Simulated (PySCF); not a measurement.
# C5H10FN: runs on many settings, part 2 of 3

PySCF 2.14.0. Atoms count from 0. Earlier steps stand in the parts before.

## Step 4: J couplings: PBE0/STO-3G in dimethylsulfoxide

What the job is given:

```
{"job": {"kind": "j", "xc": "PBE0", "basis": "STO-3G", "solvent": "dimethylsulfoxide", "scf": {"guess": "huckel"}}, "charge": 0, "multiplicity": 1}
C     -1.081133    -1.551991     0.459357
C     -0.718060    -0.206551    -0.138287
C      0.778469     0.107803    -0.410888
N      1.697496    -0.792939     0.236603
C      0.571900     1.503314     0.242027
C     -0.784983     1.030312     0.770834
F     -1.833485     1.883522     0.520018
H     -0.568469    -1.716498     1.403190
H     -2.153580    -1.604353     0.632964
H     -0.793995    -2.345343    -0.225371
H     -1.311644    -0.029522    -1.036709
H      1.043813     0.138080    -1.469867
H      2.655064    -0.509136     0.064489
H      1.547477    -0.804632     1.239007
H      1.303107     1.794400     0.994222
H      0.458989     2.304110    -0.484435
H     -0.817963     0.811455     1.842398
```

Level: PBE0/STO-3G indirect spin-spin coupling, non-relativistic, IEF-PCM dimethylsulfoxide.

The program printed:

```text
final grid: 132360 points
cycle   1  E = -335.5270198998  dE =  2.781e+00  |g| = 4.581e+00  |ddm| = 1.162e+01
cycle   2  E = -338.2442642111  dE = -2.717e+00  |g| = 3.419e+00  |ddm| = 1.218e+01
cycle   3  E = -344.1523309752  dE = -5.908e+00  |g| = 2.493e+00  |ddm| = 1.007e+01
cycle   4  E = -346.2073333550  dE = -2.055e+00  |g| = 3.328e-01  |ddm| = 4.272e+00
cycle   5  E = -346.2411513154  dE = -3.382e-02  |g| = 1.612e-01  |ddm| = 6.947e-01
cycle   6  E = -346.2489403943  dE = -7.789e-03  |g| = 3.226e-02  |ddm| = 2.227e-01
cycle   7  E = -346.2492781135  dE = -3.377e-04  |g| = 1.225e-02  |ddm| = 5.223e-02
cycle   8  E = -346.2493183135  dE = -4.020e-05  |g| = 4.609e-03  |ddm| = 1.426e-02
cycle   9  E = -346.2493248435  dE = -6.530e-06  |g| = 1.389e-03  |ddm| = 6.129e-03
cycle  10  E = -346.2493255577  dE = -7.141e-07  |g| = 1.297e-04  |ddm| = 2.349e-03
cycle  11  E = -346.2493255619  dE = -4.272e-09  |g| = 5.992e-05  |ddm| = 2.403e-04
cycle  12  E = -346.2493255630  dE = -1.092e-09  |g| = 4.742e-06  |ddm| = 8.270e-05
cycle  13  E = -346.2493255630  dE = -8.754e-12  |g| = 1.377e-06  |ddm| = 9.507e-06
converged SCF energy = -346.2493255630

Indirect spin-spin couplings (Hz)
  i      j    bonds     total        FC       PSO       DSO        SD
  0 C    1 C    1     26.954    27.528    -0.817     0.244         -
  0 C    2 C    2     -1.618    -1.631    -0.007     0.019         -
  0 C    3 N    3     -0.592    -0.555    -0.023    -0.013    -0.001
  0 C    4 C    3      1.810     1.865     0.006    -0.062         -
  0 C    5 C    2     -1.407    -1.408    -0.035     0.036         -
  0 C    6 F    3     -0.335    -0.488     0.353    -0.128    -0.072
  0 C    7 H    1    105.620   104.898    -0.124     0.845         -
  0 C    8 H    1    105.024   104.351    -0.114     0.787         -
  0 C    9 H    1    103.972   103.282    -0.111     0.801         -
  0 C   10 H    2     -4.183    -4.040    -0.057    -0.086         -
  0 C   11 H    3      0.529     0.731     0.048    -0.250         -
  0 C   12 H    4     -0.275     0.068     0.066    -0.409         -
  0 C   14 H    4      0.695     0.912     0.054    -0.272         -
  0 C   15 H    4     -0.561    -0.268     0.080    -0.373         -
  0 C   16 H    3      2.056     1.924    -0.023     0.156         -
  1 C    2 C    1     26.141    25.682     0.155     0.303         -
  1 C    3 N    2     -1.130    -1.127     0.002    -0.012     0.008
  1 C    4 C    2     -3.665    -3.592    -0.152     0.079         -
  1 C    5 C    1     24.858    24.634    -0.101     0.326         -
  1 C    6 F    2     11.390     7.406     2.528     0.102     1.354
  1 C    7 H    2     -4.772    -4.710    -0.067     0.004         -
  1 C    8 H    2     -4.333    -4.282    -0.045    -0.006         -
  1 C    9 H    2     -4.794    -4.762    -0.038     0.007         -
  1 C   10 H    1    109.122   108.198    -0.403     1.326         -
  1 C   11 H    2     -4.073    -4.169     0.096    -0.000         -
  1 C   12 H    3      5.358     5.757     0.097    -0.496         -
  1 C   13 H    3      0.258     0.160    -0.014     0.112         -
  1 C   14 H    3      4.332     4.684     0.023    -0.375         -
  1 C   15 H    3      0.942     1.096    -0.015    -0.139         -
  1 C   16 H    2     -2.604    -2.687     0.073     0.010         -
  2 C    3 N    1     -3.175    -3.548     0.746    -0.110    -0.264
  2 C    4 C    1     23.626    23.248     0.106     0.272         -
  2 C    5 C    2     -4.848    -4.839    -0.125     0.116         -
  2 C    6 F    3     -0.479    -0.329     0.113    -0.187    -0.076
  2 C    7 H    3      0.732     0.699    -0.008     0.042         -
  2 C    8 H    3      4.775     5.030     0.104    -0.359         -
  2 C    9 H    3      1.686     1.621     0.002     0.062         -
  2 C   10 H    2     -4.317    -4.541     0.143     0.081         -
  2 C   11 H    1    115.214   114.322    -0.388     1.281         -
  2 C   12 H    2     -3.103    -2.612    -0.255    -0.237         -
  2 C   13 H    2     -3.506    -3.031    -0.282    -0.193         -
  2 C   14 H    2     -3.974    -4.035     0.128    -0.067         -
  2 C   15 H    2     -4.078    -4.198     0.127    -0.007         -
  2 C   16 H    3      0.937     1.093    -0.008    -0.147         -
  3 N    4 C    2     -0.060    -0.090     0.075    -0.003    -0.043
  3 N    5 C    3     -0.038    -0.046     0.003     0.002     0.004
  3 N    6 F    4     -0.198    -0.176    -0.139     0.110     0.007
  3 N   10 H    3     -1.307    -1.427    -0.024     0.149    -0.004
  3 N   11 H    2     -0.810    -0.937     0.055     0.038     0.034
  3 N   12 H    1    -32.369   -31.581    -0.405    -0.438     0.055
  3 N   13 H    1    -31.988   -31.184    -0.391    -0.470     0.057
  3 N   14 H    3     -0.889    -1.014     0.130    -0.034     0.029
  3 N   15 H    3      0.061    -0.123     0.045     0.153    -0.014
  4 C    5 C    1     24.751    24.533    -0.078     0.296         -
  4 C    6 F    2     11.559     7.547     2.604     0.039     1.368
  4 C    7 H    4     -0.385    -0.271     0.007    -0.121         -
  4 C    8 H    4     -0.573    -0.315     0.074    -0.331         -
  4 C    9 H    4     -0.401    -0.155     0.078    -0.324         -
  4 C   10 H    3      0.800     0.952    -0.023    -0.129         -
  4 C   11 H    2     -2.628    -2.641     0.096    -0.084         -
  4 C   12 H    3      0.364     0.432     0.000    -0.069         -
  4 C   13 H    3      0.616     0.526    -0.030     0.120         -
  4 C   14 H    1    109.155   108.459    -0.365     1.061         -
  4 C   15 H    1    106.960   106.236    -0.365     1.089         -
  4 C   16 H    2     -2.691    -2.673     0.054    -0.072         -
  5 C    6 F    1   -224.230  -217.277   -13.556     1.325     5.278
  5 C    7 H    3      1.423     1.204     0.021     0.198         -
  5 C    8 H    3      1.218     1.168    -0.017     0.067         -
  5 C    9 H    3      5.949     6.165     0.108    -0.323         -
  5 C   10 H    2     -5.254    -5.482     0.114     0.113         -
  5 C   11 H    3      4.547     4.820     0.037    -0.310         -
  5 C   12 H    4     -0.485    -0.262     0.088    -0.311         -
  5 C   14 H    2     -3.979    -4.049     0.081    -0.011         -
  5 C   15 H    2     -5.224    -5.377     0.120     0.033         -
  5 C   16 H    1    116.358   115.348    -0.470     1.480         -
  6 F    7 H    4      1.104     0.230     1.659    -0.745    -0.040
  6 F    8 H    4      1.140     0.193     1.067     0.050    -0.171
  6 F    9 H    4      0.823     0.751     1.187    -1.143     0.027
  6 F   10 H    3     -1.075    -3.004     1.935     0.706    -0.712
  6 F   11 H    4     -0.414    -0.648     1.368    -0.928    -0.206
  6 F   13 H    5      0.648    -0.023     1.265    -0.762     0.168
  6 F   14 H    3      1.017    -0.681     2.830    -1.084    -0.047
  6 F   15 H    3     -1.280    -3.079     1.924     0.532    -0.657
  6 F   16 H    2     29.474    23.720     8.903    -0.238    -2.912
  7 H    8 H    2    -13.678   -11.912     0.521    -2.287         -
  7 H    9 H    2    -14.059   -12.360     0.499    -2.198         -
  7 H   10 H    3      9.505    11.564     0.513    -2.572         -
  7 H   11 H    4     -1.419    -0.237     0.311    -1.493         -
  7 H   12 H    5     -1.259    -0.045     0.172    -1.386         -
  7 H   13 H    5      2.277    -0.058    -0.532     2.867         -
  7 H   14 H    5     -0.353    -0.089     0.064    -0.328         -
  7 H   15 H    5     -1.009     0.107     0.334    -1.450         -
  7 H   16 H    4      1.167    -0.181    -0.377     1.725         -
  8 H    9 H    2    -14.098   -12.209     0.559    -2.449         -
  8 H   10 H    3      2.924     2.960    -0.057     0.020         -
  8 H   11 H    4     -1.460    -0.297     0.341    -1.504         -
  8 H   12 H    5     -1.403     0.058     0.339    -1.800         -
  8 H   13 H    5     -0.679     0.012     0.207    -0.898         -
  8 H   14 H    5     -0.972     0.035     0.295    -1.302         -
  8 H   15 H    5     -0.972     0.050     0.307    -1.329         -
  9 H   10 H    3      1.787     2.041     0.010    -0.263         -
  9 H   11 H    4     -0.292    -0.161    -0.002    -0.129         -
  9 H   12 H    5     -1.048     0.101     0.170    -1.320         -
  9 H   14 H    5     -0.988     0.016     0.308    -1.312         -
  9 H   15 H    5     -0.972     0.023     0.320    -1.315         -
  9 H   16 H    4     -1.701    -0.653     0.311    -1.359         -
 10 H   11 H    3      6.819     6.307    -0.217     0.730         -
 10 H   12 H    4     -0.992     0.536     0.388    -1.916         -
 10 H   13 H    4     -1.670    -0.220     0.411    -1.861         -
 10 H   14 H    4     -2.539    -0.838     0.459    -2.161         -
 10 H   15 H    4      0.376     0.380    -0.068     0.065         -
 10 H   16 H    3      5.061     6.873     0.489    -2.302         -
 11 H   12 H    3      1.331     1.579    -0.023    -0.225         -
 11 H   13 H    3     10.208    13.161     0.514    -3.467         -
 11 H   14 H    3      1.164     2.593     0.354    -1.783         -
 11 H   15 H    3      5.158     4.880    -0.161     0.439         -
 11 H   16 H    4     -2.132    -0.433     0.474    -2.173         -
 12 H   13 H    2     -7.828    -5.313     1.339    -3.853         -
 12 H   14 H    4      0.519     0.187    -0.210     0.543         -
 12 H   15 H    4     -1.246    -0.457     0.158    -0.948         -
 12 H   16 H    5     -0.872     0.061     0.189    -1.123         -
 13 H   14 H    4      0.853    -0.052    -0.340     1.244         -
 13 H   15 H    4     -1.858    -0.487     0.323    -1.694         -
 13 H   16 H    5      1.270    -0.011    -0.326     1.606         -
 14 H   15 H    2    -13.212   -11.669     0.458    -2.001         -
 14 H   16 H    3      5.472     5.254    -0.155     0.373         -
 15 H   16 H    3      4.676     6.531     0.461    -2.316         -
```

Wall time 7.4 s (1 thread of Arm Neoverse V2, shared host); peak memory 0.62 GiB.

The basis is not made for couplings: without tight functions at the nuclei these values are rough.

Couplings of 1 Hz or more, nine at most for each number of bonds, with means over like pairs (isotopes 13C, 19F, 1H, 15N):

```
   pair  bonds  J (Hz)  Fermi contact (Hz)  dihedral (°)
  C5–F6      1  -224.2              -217.3             –
 C5–H16      1   116.4               115.3             –
 C2–H11      1   115.2               114.3             –
 C4–H14      1   109.2               108.5             –
 C1–H10      1   109.1               108.2             –
 C4–H15      1   107.0               106.2             –
  C0–H7      1   104.9               104.2             –
 N3–H12      1   -32.2               -31.4             –
  C0–C1      1    27.0                27.5             –
 F6–H16      2    29.5                23.7             –
  H7–H8      2   -13.9               -12.2             –
H14–H15      2   -13.2               -11.7             –
  C4–F6      2    11.6                 7.5             –
  C1–F6      2    11.4                 7.4             –
H12–H13      2    -7.8                -5.3             –
 C5–H10      2    -5.3                -5.5             –
 C5–H15      2    -5.2                -5.4             –
  C2–C5      2    -4.8                -4.8             –
H10–H11      3     6.8                 6.3           -18
H11–H12      3     5.8                 7.4             –
H14–H16      3     5.5                 5.3           -13
H11–H15      3     5.2                 4.9            15
H10–H16      3     5.1                 6.9           143
 H7–H10      3     4.7                 5.5             –
H15–H16      3     4.7                 6.5          -140
 C5–H11      3     4.5                 4.8             –
 C1–H14      3     4.3                 4.7             –
H10–H14      4    -2.5                -0.8             –
H11–H16      4    -2.1                -0.4             –
H12–H15      4    -1.6                -0.5             –
H10–H12      4    -1.3                 0.2             –
 H7–H11      4    -1.1                -0.2             –
  F6–H7      4     1.0                 0.4             –
```

The spin-dipole term was solved for some atoms only; pairs without it lack that part.

Quadrupole couplings from the field gradients of the same density:

```
atom  isotope  eQq/h (MHz)     η
  N3      14N       -7.688  0.03
```

Joined with the shifts from before (PBE0/pcSseg-1, scaled to CDCl3 for protons on carbon, raw for the others), the couplings predict the line list below for 400 MHz.

¹H NMR δ 4.59 (m, 1H), 3.23 (m, 1H), 2.73 (m, 1H), 2.52 (m, 1H), 1.78 (m, 1H), 1.19 (m, 3H), 0.60 (br s, 2H).

(Continued in part 3 of 3.)
